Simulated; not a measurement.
# Lead, beta-Sn type under PBE: structure, energy and stiffness, part 2 of 2

What does PBE give for lead in the beta-Sn type structure? We relax it, solve it on a dense k-mesh, switch on spin-orbit coupling, then scale the cell to 7 volumes from 88 to 112 % of the relaxed one and try a fit of the equation of state. The k-meshes are 11×11×7 for the relaxation; 19×19×15 for the dense run; 12×12×9 for spin-orbit coupling; 13×13×10 for the volumes.

DFT, PBE, plane waves (420 eV) with PAW, scalar-relativistic. The steps go on from the part before.

## Step 3: The energy on a finer k-mesh

input.yaml reads:

```yaml
crystal:
  lattice:
    - [-4.0689353775, 3.7916203564, 1.6958960509]
    - [3.7916203564, -4.0689353775, 1.6958960509]
    - [2.6437528636, 2.6437528636, -2.20379902]
  atoms:
    - { symbol: Pb, position: [0.991181783, 0.008818217, 1.0] }
    - { symbol: Pb, position: [0.758818217, 0.241181783, 0.5] }
hamiltonian:
  xc: pbe
  pseudopotentials:
    kind: paw
    paw:
      Pb: "pseudopotentials/Pb.paw"
basis:
  ecutwfc: 420
  fft_grid_basis: typed
kpoints:
  mp_grid: { grid: [19, 19, 15], shift: [0, 0, 0] }
magnetization:
  spin_polarized: false
scf:
  occupations: { method: fermi_dirac, width: 0.1 }
```

Launch:

```
dft run input.yaml --threads 1 --pin off --max-ram 3584MiB --backend cpu --events-out ev --progress --plain --runs-dir out
```

What it wrote, shortened:

```text
[...]
Pseudopotentials: kind: paw
Pseudopotential: Pb, paw, valence charge 14, recommended cutoff 420 eV (normal), <dir>
Functional definition: PBE
[...]
Crystal: 2 atoms, lattice volume = 65.682 Å³
Basis set: ecut = 420 eV, 1267 PW (Γ)
Bands: 18, of which v1, the nominal top of the filled ones, is band 14 counted from 1 (13 counted from 0)
Symmetry: 4 space group operations
Space group: C2/c (ITA 15), of the structure as read, at distance tolerance 4.0e-5 Å
k-points: 1430 of 5415
[...]
SCF iter   1: F=—  HF=-23812.734502 eV  |F-HF|=—  |Δ(HF+E_count)|=         —  Δρ=5.96e-4  dr2=2.16e-4  ethr=1.77e-3  ⟨swp⟩=6.0  Hψ=122782  notcnv=0
[...]
SCF iter   6: F=-23812.732879 eV  HF=-23812.732879 eV  |F-HF|=7.17e-8  |Δ(HF+E_count)|=   2.72e-7  Δρ=8.86e-6  dr2=8.67e-8  ethr=3.57e-10  ⟨swp⟩=1.1  Hψ=78157  notcnv=0
[...]
SCF converged after 6 iterations
Free energy (F): -23812.732879 eV
[...]
E sigma→0 (E₀):  -23812.713468 eV
Entropy (-TS):   -0.038822 eV (-19.411 meV/atom)
Fermi energy:    9.778590 eV
[...]
```

Run time: 82 s. Hardware: 1 thread of Intel Xeon Platinum 8259CL at 2.50GHz (Skylake/Cascade Lake), shared host; peak memory 1.6 GiB.

## Step 4: With spin-orbit coupling

input.yaml, as its differences from that of step 3:

```diff
@@ -11,3 +11,3 @@
   pseudopotentials:
-    kind: paw
+    kind: paw_fr
     paw:
@@ -18,5 +18,6 @@
 kpoints:
-  mp_grid: { grid: [19, 19, 15], shift: [0, 0, 0] }
+  mp_grid: { grid: [12, 12, 9], shift: [0, 0, 0] }
 magnetization:
-  spin_polarized: false
+  noncollinear: true
+  spin_orbit: true
 scf:
```

Launch:

```
dft run input.yaml --threads 1 --pin off --max-ram 3584MiB --backend cpu --events-out ev --progress --plain --runs-dir out
```

What it wrote, shortened:

```text
[...]
Pseudopotentials: kind: paw_fr
Pseudopotential: Pb, paw_fr, valence charge 14, recommended cutoff 420 eV (normal), <dir>
[... 1 set-up line as earlier in the session ...]
[...]
non-collinear run that drives no moment, with spin-orbit: no starting moment large enough to seed its density (crystal.atoms[].spin), no starting occupations that ask for one, no magnetisation constraint and no magnetic field, so the semilocal B_xc is pinned to zero
Crystal: 2 atoms, lattice volume = 65.682 Å³
Basis set: ecut = 420 eV, 1267 PW (Γ)
Bands: 36, of which v1, the nominal top of the filled ones, is band 28 counted from 1 (27 counted from 0)
Symmetry: 4 space group operations + 4 with time reversal
Magnetic group: BNS 15.86 (UNI 93), of the structure as read, at distance tolerance 4.0e-5 Å
k-points: 355 of 1296
Projection manifold: j_resolved (fully-relativistic pseudo-atomic orbitals)
[...]
spin=Noncollinear: Kerker preconditioning applied to the charge; magnetization (m_x, m_y, m_z) channels mix plain (no charge-response kernel on spin).
[...]
SCF iter   8: F=-23890.146379 eV  HF=-23890.146379 eV  |F-HF|=2.93e-9  |Δ(HF+E_count)|=   2.67e-7  Δρ=3.14e-6  dr2=8.01e-9  dr2_m=0.00e0 (ungated)  ethr=3.57e-10  |M|=0.00e0 ∫|m|=0.00e0 μB  |m|>n=0.0e0 m-floor=0.0e0 τ_xc=0.0e0  ⟨swp⟩=1.9  Hψ=19006  notcnv=0
[...]
SCF converged after 8 iterations
Magnetization: |M| = 0.0000 μB,  M = (+0.0000, +0.0000, +0.0000) μB
Absolute magnetization: 0.0000 μB (∫|m|)
  site 0: m = (+0.0000, +0.0000, +0.0000) μB, |m| = 0.0000 μB  (R = 1.39 Å)
  site 1: m = (+0.0000, +0.0000, +0.0000) μB, |m| = 0.0000 μB  (R = 1.39 Å)
Free energy (F): -23890.146379 eV
[...]
E sigma→0 (E₀):  -23890.126193 eV
Entropy (-TS):   -0.040374 eV (-20.187 meV/atom)
Fermi energy:    9.682154 eV
[...]
```

It took 2.4 min on 1 thread of Intel Xeon Platinum 8259CL at 2.50GHz (Skylake/Cascade Lake), shared host; peak memory 1.4 GiB.

With and without spin-orbit coupling:

|  | scalar-relativistic | with spin-orbit coupling |
| --- | --- | --- |
| k-mesh | 19×19×15 | 12×12×9 |
| gap on the mesh | none (levels filled in part) | none (levels filled in part) |

The meshes differ, so small differences between the columns need not come from spin-orbit coupling.

## Step 5: Equation of state: 88 %

input.yaml reads:

```yaml
crystal:
  lattice:
    - [-3.899195553, 3.6334490132, 1.6251500027]
    - [3.6334490132, -3.899195553, 1.6251500027]
    - [2.5334659936, 2.5334659936, -2.1118652771]
  atoms:
    - { symbol: Pb, position: [0.991181783, 0.008818217, 1.0] }
    - { symbol: Pb, position: [0.758818217, 0.241181783, 0.5] }
hamiltonian:
  xc: pbe
  pseudopotentials:
    kind: paw
    paw:
      Pb: "pseudopotentials/Pb.paw"
basis:
  ecutwfc: 420
  fft_grid_basis: typed
kpoints:
  mp_grid: { grid: [13, 13, 10], shift: [0, 0, 0] }
magnetization:
  spin_polarized: false
scf:
  occupations: { method: fermi_dirac, width: 0.1 }
  lower_state_search: "off"
output:
  stress: true
```

Launch:

```
dft run input.yaml --threads 1 --pin off --max-ram 3584MiB --backend cpu --events-out ev --progress --plain --runs-dir out
```

What it wrote, shortened:

```text
[...]
[... 3 set-up lines as earlier in the session ...]
[...]
Crystal: 2 atoms, lattice volume = 57.800 Å³
Basis set: ecut = 420 eV, 1133 PW (Γ)
Bands: 18, of which v1, the nominal top of the filled ones, is band 14 counted from 1 (13 counted from 0)
[... 1 set-up line as earlier in the session ...]
Space group: C2/c (ITA 15), of the structure as read, at distance tolerance 3.9e-5 Å
k-points: 462 of 1690
[...]
SCF iter   1: F=—  HF=-23812.591313 eV  |F-HF|=—  |Δ(HF+E_count)|=         —  Δρ=6.70e-4  dr2=2.47e-4  ethr=1.77e-3  ⟨swp⟩=6.0  Hψ=40912  notcnv=0
[...]
SCF iter   7: F=-23812.589488 eV  HF=-23812.589488 eV  |F-HF|=1.69e-8  |Δ(HF+E_count)|=   9.64e-8  Δρ=5.98e-6  dr2=1.80e-8  ethr=3.57e-10  ⟨swp⟩=4.5  Hψ=30057  notcnv=0
[...]
SCF converged after 7 iterations
Free energy (F): -23812.589488 eV
[...]
E sigma→0 (E₀):  -23812.571541 eV
Entropy (-TS):   -0.035895 eV (-17.948 meV/atom)
Fermi energy:    11.656874 eV
[...]
--- Stress (GPa, compression-positive) ---
        6.412799      -0.455322       0.071994
       -0.455322       6.412799       0.071994
        0.071994       0.071994       6.855339
  P = ⅓ Tr σ = 6.5603 GPa (65.603 kbar)
```

Run time: 36 s. Hardware: 1 thread of Intel Xeon Platinum 8259CL at 2.50GHz (Skylake/Cascade Lake), shared host; peak memory 0.81 GiB.

## Step 6: Equation of state: 92 %

input.yaml, as its differences from that of step 5:

```diff
@@ -2,5 +2,5 @@
   lattice:
-    - [-3.899195553, 3.6334490132, 1.6251500027]
-    - [3.6334490132, -3.899195553, 1.6251500027]
-    - [2.5334659936, 2.5334659936, -2.1118652771]
+    - [-3.9574010828, 3.6876875919, 1.6494095495]
+    - [3.6876875919, -3.9574010828, 1.6494095495]
+    - [2.5712844944, 2.5712844944, -2.1433903021]
   atoms:
@@ -26 +26,5 @@
   stress: true
+  write_density: true
+  write_potential: true
+  elf: true
+  volumetric_format: npy
```

Launch:

```
dft run input.yaml --threads 1 --pin off --max-ram 3584MiB --backend cpu --events-out ev --progress --plain --runs-dir out
```

What it wrote, shortened:

```text
[...]
[... 3 set-up lines as earlier in the session ...]
[...]
Crystal: 2 atoms, lattice volume = 60.428 Å³
Basis set: ecut = 420 eV, 1207 PW (Γ)
Bands: 18, of which v1, the nominal top of the filled ones, is band 14 counted from 1 (13 counted from 0)
[... 2 set-up lines as earlier in the session ...]
k-points: 462 of 1690
[...]
SCF iter   1: F=—  HF=-23812.675582 eV  |F-HF|=—  |Δ(HF+E_count)|=         —  Δρ=6.30e-4  dr2=2.28e-4  ethr=1.77e-3  ⟨swp⟩=6.0  Hψ=40452  notcnv=0
[...]
SCF iter   7: F=-23812.673883 eV  HF=-23812.673883 eV  |F-HF|=2.66e-9  |Δ(HF+E_count)|=   4.00e-8  Δρ=2.90e-6  dr2=3.71e-9  ethr=3.57e-10  ⟨swp⟩=9.1  Hψ=56686  notcnv=0
[...]
SCF converged after 7 iterations
Free energy (F): -23812.673883 eV
[...]
E sigma→0 (E₀):  -23812.655230 eV
Entropy (-TS):   -0.037307 eV (-18.653 meV/atom)
Fermi energy:    10.970429 eV
[...]
--- Stress (GPa, compression-positive) ---
        3.688728      -0.321603      -0.000374
       -0.321603       3.688728      -0.000374
       -0.000374      -0.000374       4.142795
  P = ⅓ Tr σ = 3.8401 GPa (38.401 kbar)
--- Band table (eV; the first three rows and the last of 462) ---
  k-point 0: bands = ["-6.2720", "-6.2249", "-6.1497", "-6.1451", "-6.0545", "-5.9373", "-5.8870", "-5.8764", "-5.8730", "-5.7547", "-0.8889", "3.4673", "7.0457", "13.7769", "16.2670", "16.9578", "17.4779", "18.2911"]
[...]
```

Wall time 61 s (1 thread of Intel Xeon Platinum 8259CL at 2.50GHz (Skylake/Cascade Lake), shared host); peak memory 0.82 GiB.

The maps below are laid out on this run's own conventional cell (a, b, c = 3.321, 10.812, 3.454 Å).

Density in a lattice plane of the grid's cell (edges 10.81 and 3.45 Å, at 0.000 of the third edge), which holds Pb.

Ten even steps from '0' (0.04 e/Å³) to '9' (10.00 e/Å³):
```
310000000000000000000002
000001320000000000000000
000003961000000000000000
000001320000000000000000
310000000000000000000002
930000000000000000000016
```
Columns run along the first of these edges and rows up along the second, over one cell in 24 and 6 even steps from the bottom left corner. Atoms in the plane (fractional): Pb at (0.99, 0.00), Pb at (0.26, 0.50).

ELF in the same plane.

Ten even steps from '0' (0.00) to '9' (0.40):
```
499668887556653223445797
886699479754432235665578
555794009853222245665445
886699479754432235665578
499668887556653223445797
049755554456654222235891
```
Columns run along the first of these edges and rows up along the second, over one cell in 24 and 6 even steps from the bottom left corner. Atoms in the plane (fractional): Pb at (0.99, 0.00), Pb at (0.26, 0.50).

Both are smooth fields of the valence electrons: close to the nuclei they are not physical.

## Step 7: Equation of state: 96 %

input.yaml, as its differences from that of step 6:

```diff
@@ -2,5 +2,5 @@
   lattice:
-    - [-3.9574010828, 3.6876875919, 1.6494095495]
-    - [3.6876875919, -3.9574010828, 1.6494095495]
-    - [2.5712844944, 2.5712844944, -2.1433903021]
+    - [-4.0139430231, 3.7403759617, 1.672975727]
+    - [3.7403759617, -4.0139430231, 1.672975727]
+    - [2.6080220935, 2.6080220935, -2.174014301]
   atoms:
@@ -26,5 +26 @@
   stress: true
-  write_density: true
-  write_potential: true
-  elf: true
-  volumetric_format: npy
```

Launch:

```
dft run input.yaml --threads 1 --pin off --max-ram 3584MiB --backend cpu --events-out ev --progress --plain --runs-dir out
```

What it wrote, shortened:

```text
[...]
[... 3 set-up lines as earlier in the session ...]
[...]
Crystal: 2 atoms, lattice volume = 63.055 Å³
Basis set: ecut = 420 eV, 1241 PW (Γ)
Bands: 18, of which v1, the nominal top of the filled ones, is band 14 counted from 1 (13 counted from 0)
[... 2 set-up lines as earlier in the session ...]
k-points: 462 of 1690
[...]
SCF iter   1: F=—  HF=-23812.720275 eV  |F-HF|=—  |Δ(HF+E_count)|=         —  Δρ=6.07e-4  dr2=2.18e-4  ethr=1.77e-3  ⟨swp⟩=6.0  Hψ=39993  notcnv=0
[...]
SCF iter   7: F=-23812.718555 eV  HF=-23812.718555 eV  |F-HF|=6.66e-10  |Δ(HF+E_count)|=   4.45e-8  Δρ=1.33e-6  dr2=1.69e-9  ethr=3.57e-10  ⟨swp⟩=4.2  Hψ=29756  notcnv=0
[...]
SCF converged after 7 iterations
Free energy (F): -23812.718555 eV
[...]
E sigma→0 (E₀):  -23812.699190 eV
Entropy (-TS):   -0.038730 eV (-19.365 meV/atom)
Fermi energy:    10.343691 eV
[...]
--- Stress (GPa, compression-positive) ---
        1.537342      -0.207571      -0.056997
       -0.207571       1.537342      -0.056997
       -0.056997      -0.056997       2.000903
  P = ⅓ Tr σ = 1.6919 GPa (16.919 kbar)
```

It took 38 s on 1 thread of Intel Xeon Platinum 8259CL at 2.50GHz (Skylake/Cascade Lake), shared host; peak memory 0.85 GiB.

## Step 8: Equation of state: 100 %

input.yaml, as its differences from that of step 7:

```diff
@@ -2,5 +2,5 @@
   lattice:
-    - [-4.0139430231, 3.7403759617, 1.672975727]
-    - [3.7403759617, -4.0139430231, 1.672975727]
-    - [2.6080220935, 2.6080220935, -2.174014301]
+    - [-4.0689353775, 3.7916203564, 1.6958960509]
+    - [3.7916203564, -4.0689353775, 1.6958960509]
+    - [2.6437528636, 2.6437528636, -2.20379902]
   atoms:
@@ -26 +26,5 @@
   stress: true
+  write_density: true
+  write_potential: true
+  elf: true
+  volumetric_format: npy
```

Launch:

```
dft run input.yaml --threads 1 --pin off --max-ram 3584MiB --backend cpu --events-out ev --progress --plain --runs-dir out
```

What it wrote, shortened:

```text
[...]
[... 3 set-up lines as earlier in the session ...]
[...]
Crystal: 2 atoms, lattice volume = 65.682 Å³
Basis set: ecut = 420 eV, 1267 PW (Γ)
Bands: 18, of which v1, the nominal top of the filled ones, is band 14 counted from 1 (13 counted from 0)
[... 2 set-up lines as earlier in the session ...]
k-points: 462 of 1690
[...]
SCF iter   1: F=—  HF=-23812.733469 eV  |F-HF|=—  |Δ(HF+E_count)|=         —  Δρ=6.12e-4  dr2=2.36e-4  ethr=1.77e-3  ⟨swp⟩=6.0  Hψ=39667  notcnv=0
[...]
SCF iter   6: F=-23812.731816 eV  HF=-23812.731816 eV  |F-HF|=6.48e-8  |Δ(HF+E_count)|=   3.10e-7  Δρ=8.27e-6  dr2=8.57e-8  ethr=3.57e-10  ⟨swp⟩=7.9  Hψ=60429  notcnv=0
[...]
SCF converged after 6 iterations
Free energy (F): -23812.731816 eV
[...]
E sigma→0 (E₀):  -23812.711729 eV
Entropy (-TS):   -0.040172 eV (-20.086 meV/atom)
Fermi energy:    9.769043 eV
[...]
--- Stress (GPa, compression-positive) ---
       -0.167178      -0.111808      -0.099862
       -0.111808      -0.167178      -0.099862
       -0.099862      -0.099862       0.306795
  P = ⅓ Tr σ = -0.0092 GPa (-0.092 kbar)
--- Band table (eV; the first three rows and the last of 462) ---
  k-point 0: bands = ["-7.3689", "-7.3340", "-7.2749", "-7.2602", "-7.2000", "-7.1070", "-7.0696", "-7.0590", "-7.0585", "-6.9637", "-1.5355", "2.2717", "6.2228", "12.4115", "14.7153", "15.3113", "15.8569", "16.4858"]
[...]
```

It took 50 s on 1 thread of Intel Xeon Platinum 8259CL at 2.50GHz (Skylake/Cascade Lake), shared host; peak memory 0.84 GiB.

## Step 9: Equation of state: 104 %

input.yaml, as its differences from that of step 8:

```diff
@@ -2,5 +2,5 @@
   lattice:
-    - [-4.0689353775, 3.7916203564, 1.6958960509]
-    - [3.7916203564, -4.0689353775, 1.6958960509]
-    - [2.6437528636, 2.6437528636, -2.20379902]
+    - [-4.1224801413, 3.8415158198, 1.7182130319]
+    - [3.8415158198, -4.1224801413, 1.7182130319]
+    - [2.6785430751, 2.6785430751, -2.2327997013]
   atoms:
@@ -26,5 +26 @@
   stress: true
-  write_density: true
-  write_potential: true
-  elf: true
-  volumetric_format: npy
```

Launch:

```
dft run input.yaml --threads 1 --pin off --max-ram 3584MiB --backend cpu --events-out ev --progress --plain --runs-dir out
```

What it wrote, shortened:

```text
[...]
[... 3 set-up lines as earlier in the session ...]
[...]
Crystal: 2 atoms, lattice volume = 68.309 Å³
Basis set: ecut = 420 eV, 1313 PW (Γ)
Bands: 18, of which v1, the nominal top of the filled ones, is band 14 counted from 1 (13 counted from 0)
[... 1 set-up line as earlier in the session ...]
Space group: C2/c (ITA 15), of the structure as read, at distance tolerance 4.1e-5 Å
k-points: 462 of 1690
[...]
SCF iter   1: F=—  HF=-23812.721736 eV  |F-HF|=—  |Δ(HF+E_count)|=         —  Δρ=6.15e-4  dr2=2.56e-4  ethr=1.77e-3  ⟨swp⟩=6.0  Hψ=39481  notcnv=0
[...]
SCF iter   6: F=-23812.720181 eV  HF=-23812.720181 eV  |F-HF|=2.80e-8  |Δ(HF+E_count)|=   3.00e-7  Δρ=5.60e-6  dr2=5.15e-8  ethr=3.57e-10  ⟨swp⟩=3.2  Hψ=34043  notcnv=0
[...]
SCF converged after 6 iterations
Free energy (F): -23812.720181 eV
[...]
E sigma→0 (E₀):  -23812.699366 eV
Entropy (-TS):   -0.041629 eV (-20.815 meV/atom)
Fermi energy:    9.240186 eV
[...]
--- Stress (GPa, compression-positive) ---
       -1.519862      -0.034063      -0.131109
       -0.034063      -1.519862      -0.131109
       -0.131109      -0.131109      -1.034455
  P = ⅓ Tr σ = -1.3581 GPa (-13.581 kbar)
```

Wall time 39 s (1 thread of Intel Xeon Platinum 8259CL at 2.50GHz (Skylake/Cascade Lake), shared host); peak memory 0.86 GiB.

## Step 10: Equation of state: 108 %

input.yaml, as its differences from that of step 9:

```diff
@@ -2,5 +2,5 @@
   lattice:
-    - [-4.1224801413, 3.8415158198, 1.7182130319]
-    - [3.8415158198, -4.1224801413, 1.7182130319]
-    - [2.6785430751, 2.6785430751, -2.2327997013]
+    - [-4.1746689745, 3.890147765, 1.7399648731]
+    - [3.890147765, -4.1746689745, 1.7399648731]
+    - [2.7124522834, 2.7124522834, -2.2610659893]
   atoms:
@@ -26 +26,5 @@
   stress: true
+  write_density: true
+  write_potential: true
+  elf: true
+  volumetric_format: npy
```

Launch:

```
dft run input.yaml --threads 1 --pin off --max-ram 3584MiB --backend cpu --events-out ev --progress --plain --runs-dir out
```

What it wrote, shortened:

```text
[...]
[... 3 set-up lines as earlier in the session ...]
[...]
Crystal: 2 atoms, lattice volume = 70.937 Å³
Basis set: ecut = 420 eV, 1379 PW (Γ)
Bands: 18, of which v1, the nominal top of the filled ones, is band 14 counted from 1 (13 counted from 0)
[... 2 set-up lines as earlier in the session ...]
k-points: 462 of 1690
[...]
SCF iter   1: F=—  HF=-23812.690299 eV  |F-HF|=—  |Δ(HF+E_count)|=         —  Δρ=6.20e-4  dr2=2.82e-4  ethr=1.77e-3  ⟨swp⟩=6.0  Hψ=39286  notcnv=0
[...]
SCF iter   6: F=-23812.688806 eV  HF=-23812.688806 eV  |F-HF|=1.84e-8  |Δ(HF+E_count)|=   2.28e-7  Δρ=4.50e-6  dr2=4.11e-8  ethr=3.57e-10  ⟨swp⟩=7.5  Hψ=59152  notcnv=0
[...]
SCF converged after 6 iterations
Free energy (F): -23812.688806 eV
[...]
E sigma→0 (E₀):  -23812.667259 eV
Entropy (-TS):   -0.043094 eV (-21.547 meV/atom)
Fermi energy:    8.751698 eV
[...]
--- Stress (GPa, compression-positive) ---
       -2.593191       0.027116      -0.153146
        0.027116      -2.593191      -0.153146
       -0.153146      -0.153146      -2.096779
  P = ⅓ Tr σ = -2.4277 GPa (-24.277 kbar)
--- Band table (eV; the first three rows and the last of 462) ---
  k-point 0: bands = ["-8.3253", "-8.2990", "-8.2517", "-8.2321", "-8.1920", "-8.1173", "-8.0896", "-8.0808", "-8.0791", "-8.0035", "-2.0994", "1.2474", "5.5222", "11.2382", "13.3761", "13.8930", "14.4554", "14.9329"]
[...]
```

Wall time 59 s (1 thread of Intel Xeon Platinum 8259CL at 2.50GHz (Skylake/Cascade Lake), shared host); peak memory 0.87 GiB.

## Step 11: Equation of state: 112 %

input.yaml, as its differences from that of step 10:

```diff
@@ -2,5 +2,5 @@
   lattice:
-    - [-4.1746689745, 3.890147765, 1.7399648731]
-    - [3.890147765, -4.1746689745, 1.7399648731]
-    - [2.7124522834, 2.7124522834, -2.2610659893]
+    - [-4.2255845897, 3.9375932674, 1.7611860483]
+    - [3.9375932674, -4.2255845897, 1.7611860483]
+    - [2.7455342302, 2.7455342302, -2.2886426826]
   atoms:
@@ -26,5 +26 @@
   stress: true
-  write_density: true
-  write_potential: true
-  elf: true
-  volumetric_format: npy
```

Launch:

```
dft run input.yaml --threads 1 --pin off --max-ram 3584MiB --backend cpu --events-out ev --progress --plain --runs-dir out
```

What it wrote, shortened:

```text
[...]
[... 3 set-up lines as earlier in the session ...]
[...]
Crystal: 2 atoms, lattice volume = 73.564 Å³
Basis set: ecut = 420 eV, 1433 PW (Γ)
Bands: 18, of which v1, the nominal top of the filled ones, is band 14 counted from 1 (13 counted from 0)
[... 1 set-up line as earlier in the session ...]
Space group: C2/c (ITA 15), of the structure as read, at distance tolerance 4.2e-5 Å
k-points: 462 of 1690
[...]
SCF iter   1: F=—  HF=-23812.643210 eV  |F-HF|=—  |Δ(HF+E_count)|=         —  Δρ=6.40e-4  dr2=3.32e-4  ethr=1.77e-3  ⟨swp⟩=6.0  Hψ=39155  notcnv=0
[...]
SCF iter   6: F=-23812.641784 eV  HF=-23812.641784 eV  |F-HF|=2.05e-8  |Δ(HF+E_count)|=   1.68e-7  Δρ=4.01e-6  dr2=3.87e-8  ethr=3.57e-10  ⟨swp⟩=3.0  Hψ=33345  notcnv=0
[...]
SCF converged after 6 iterations
Free energy (F): -23812.641784 eV
[...]
E sigma→0 (E₀):  -23812.619507 eV
Entropy (-TS):   -0.044555 eV (-22.277 meV/atom)
Fermi energy:    8.299021 eV
[...]
--- Stress (GPa, compression-positive) ---
       -3.443170       0.074445      -0.168292
        0.074445      -3.443170      -0.168292
       -0.168292      -0.168292      -2.937925
  P = ⅓ Tr σ = -3.2748 GPa (-32.748 kbar)
```

Run time: 42 s. Hardware: 1 thread of Intel Xeon Platinum 8259CL at 2.50GHz (Skylake/Cascade Lake), shared host; peak memory 0.9 GiB.

## Step 12: Fitting the volumes

The cell was scaled evenly, with its shape and the fractional positions fixed.

| V (Å³/atom) | E − E₀ (meV/atom) | P from the stress (GPa) | P from the fit (GPa) |
| --- | --- | --- | --- |
| 28.900 | 70.1 | 6.56 | 6.52 |
| 30.214 | 28.3 | 3.84 | 3.80 |
| 31.527 | 6.3 | 1.69 | 1.65 |
| 32.841 | 0.0 | -0.01 | -0.05 |
| 34.155 | 6.2 | -1.36 | -1.40 |
| 35.468 | 22.2 | -2.43 | -2.47 |
| 36.782 | 46.1 | -3.27 | -3.32 |

A third-order Birch-Murnaghan fit gives V₀ = 32.795 Å³/atom, B₀ = 38 GPa and B₀′ = 4.8; it misses no point by more than 0.01 meV/atom.

## Step 13: What came out

What follows sums up all 2 parts.

| quantity | value |
| --- | --- |
| space group (spins left aside) | C2/c (No. 15) |
| conventional cell | a = 3.414 Å, b = 11.117 Å, c = 3.551 Å, β = 102.95° |
| volume | 32.841 Å³/atom |
| shortest distance | 3.374 Å |
| gap on the mesh | none (levels filled in part) |
| relative to fcc | +56 meV/atom |
| V₀, B₀, B₀′ | 32.795 Å³/atom, 38 GPa, 4.8 |

What this shows: From the guessed start the volume grew by 3.1 % in 26 steps. What began as beta-Sn type has relaxed into C2/c. What follows belongs to that structure, not to the type named at the start. The mesh has less symmetry than the lattice, which may have let the distortion in. Against the reference form of lead (fcc, computed apart with the same settings) it stands 56 meV/atom higher. Levels at the Fermi energy are filled in part, as in a metal. The total energy of the spin-orbit run lies -38.7 eV/atom from the scalar one, but the two kinds of run don't share a zero of energy: only differences within one kind count. B₀ comes out at 38 GPa; letting shape and positions relax at each volume could only lower it.
